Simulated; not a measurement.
# C2H5FTe: the cost of one run

All numbers are computed with an electronic-structure code through its Python package. Level of theory: PBE/def2-SVP.

### Step 1. Starting point

Bond lengths: C1–Te2 2.129 Å, Te2–C3 2.127 Å, C3–F4 1.466 Å, C1–H5 1.111 Å, C1–H6 1.064 Å, C1–H7 1.161 Å, C3–H8 1.125 Å, C3–H9 1.096 Å. Angles: C1–Te2–C3 89.4°, Te2–C1–H5 109.3°, Te2–C1–H6 113.0°, Te2–C1–H7 107.5°, H5–C1–H6 113.8°, H5–C1–H7 106.5°, H6–C1–H7 106.3°, Te2–C3–F4 108.8°, Te2–C3–H8 109.6°, Te2–C3–H9 111.2°, F4–C3–H8 103.7°, F4–C3–H9 108.5°, H8–C3–H9 114.7°.

No structure file is read: the coordinates are typed or built in the script.

### Step 2. The code

Contents of run_ip.py:

```python
"""Vertical ionisation energy of C2H5FTe."""

import dft as az


def energy_of(molecule, charge=0, unpaired=0):
    calc = molecule.calculation().basis(gaussian="def2-SVP").functional("PBE")
    if charge:
        calc = calc.charge(charge)
    if unpaired:
        calc = calc.spin("collinear", total=unpaired)
    return calc.run(threads=1, backend="cpu").report["free_energy_ev"]

GEOMETRY = """
C    -0.67940    1.14240    0.63050
Te    0.03800    0.73970   -1.33260
C     0.63800   -1.19810   -0.69170
F     1.71390   -1.05820    0.29470
H    -1.50240    0.43570    0.87240
H     0.09560    1.16630    1.35970
H    -1.14870    2.20450    0.61930
H     1.12760   -1.74260   -1.54580
H    -0.19410   -1.73600   -0.22360
"""

molecule = az.Crystal.molecule()
for line in GEOMETRY.strip().splitlines():
    symbol, *xyz = line.split()
    molecule = molecule.atom(symbol, [float(v) for v in xyz])

# delta-SCF style differences, no relaxation
parent = energy_of(molecule, 0, 0)
cation = energy_of(molecule, 1, 1)
print(f"E(N)   = {parent:.5f} eV")
print(f"E(N-1) = {cation:.5f} eV  (1 unpaired)")
print(f"vertical ionisation energy {cation - parent:.3f} eV")
```

### Step 3. The calls as engine input

The package turns the script's settings into the engine's input (first run):

```yaml
crystal:
  periodic: [false, false, false]
  atoms:
    - { symbol: C, position_ang: [-0.6794, 1.1424, 0.6305] }
    - { symbol: Te, position_ang: [0.038, 0.7397, -1.3326] }
    - { symbol: C, position_ang: [0.638, -1.1981, -0.6917] }
    - { symbol: F, position_ang: [1.7139, -1.0582, 0.2947] }
    - { symbol: H, position_ang: [-1.5024, 0.4357, 0.8724] }
    - { symbol: H, position_ang: [0.0956, 1.1663, 1.3597] }
    - { symbol: H, position_ang: [-1.1487, 2.2045, 0.6193] }
    - { symbol: H, position_ang: [1.1276, -1.7426, -1.5458] }
    - { symbol: H, position_ang: [-0.1941, -1.736, -0.2236] }
basis:
  gaussian:
    orbitals: def2-SVP
hamiltonian:
  xc: pbe
```

### Step 4. Running it

Launch:

```bash
python run_ip.py
```

**Question.** How long does this script take on 1 thread of Arm Neoverse V2, shared host, and how much memory does it need?

About 7.7 s, with a peak of 0.21 GiB.
